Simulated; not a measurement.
# InGa3N4: the cost of one run

Computed with an electronic-structure code (DFT PBE, scalar-relativistic, plane waves, PAW, unless a step's input says otherwise).

1 further run of the same task is left out (it didn't finish). Runs told in other sessions of the task aren't counted.

### 1 Starting point

The structure is tetragonal, space group I-42m (No. 121). The conventional cell has a = 4.679 Å, b = 4.679 Å, c = 9.307 Å, α = 90.00°, β = 90.00°, γ = 90.00°. Around In (site symmetry -42m) lie 4 N at 2.16 Å. Ga (site symmetry -4) has 4 N at 1.99 Å in its first shell of neighbours. Ga (site symmetry -42m) is surrounded by 4 N at 1.97 Å. N (site symmetry m) has 3 Ga at 1.97 to 1.99 Å and 1 In at 2.16 Å in its first shell of neighbours.

Coordinates:

```
In Ga N
1.0
    -2.33939    2.33939    4.65338
     2.33939   -2.33939    4.65338
     2.33939    2.33939   -4.65338
In Ga N
1 3 4
Direct
  0.50000 0.50000 0.00000
  0.75000 0.25000 0.50000
  0.25000 0.75000 0.50000
  0.00000 0.00000 0.00000
  0.89973 0.36482 0.00000
  0.63519 0.63519 0.53492
  0.36482 0.89973 0.00000
  0.10026 0.10026 0.46508
```

It is the end of an earlier relaxation with the same method, from a generated guess; it needn't be the stable form of this composition. At a tolerance of 0.02 Å it has space group I-42m (No. 121); it has 12.73 Å³/atom, an uncorrected energy of -0.27 eV/atom over the elements.

### 2 Bands, states and charges

input.yaml reads:

```yaml
crystal:
  lattice:
    - [-2.3393888, 2.3393888, 4.6533766]
    - [2.3393888, -2.3393888, 4.6533766]
    - [2.3393888, 2.3393888, -4.6533766]
  atoms:
    - { symbol: In, position: [0.5, 0.5, 0.0] }
    - { symbol: Ga, position: [0.75, 0.25, 0.5] }
    - { symbol: Ga, position: [0.25, 0.75, 0.5] }
    - { symbol: Ga, position: [0.0, 0.0, 0.0] }
    - { symbol: "N", position: [0.899735, 0.364815, 0.0] }
    - { symbol: "N", position: [0.635185, 0.635185, 0.53492] }
    - { symbol: "N", position: [0.364815, 0.899735, 0.0] }
    - { symbol: "N", position: [0.100265, 0.100265, 0.46508] }
basis:
  ecutwfc: 420
kpoints:
  mp_grid: { grid: [8, 8, 8] }
  band_path:
    path:
      - [[0.0, 0.0, 0.0], [0.0, 0.0, 0.5], [0.25, 0.25, 0.25], [0.0, 0.5, 0.0], [0.0, 0.0, 0.0], [0.5, 0.5, -0.5], [0.31318419, 0.68681581, -0.31318419]]
      - [[-0.31318419, 0.31318419, 0.31318419], [0.0, 0.0, 0.0]]
      - [[0.0, 0.0, 0.5], [-0.12636838, 0.12636838, 0.5]]
      - [[0.5, 0.5, -0.12636838], [0.5, 0.5, -0.5]]
    npoints: 14
hamiltonian:
  xc: pbe
scf:
  occupations: { method: gaussian, width: 0.02 }
  n_extra_bands: 20
output:
  forces: true
  stress: true
  eigenvalues: true
  populations: true
  dos: { projected: true, de: 0.02, nscf_kmesh: { grid: [12, 12, 12] } }
  bader: true
```

Command:

```console
$ dft run input.yaml --threads 4 --pin off --max-ram 8192MiB --backend cpu --events-out ev --progress --plain --runs-dir out
```

What time and memory should one allow on 4 threads of Arm Neoverse V2, shared host?

About 63 s, with a peak of 0.86 GiB.
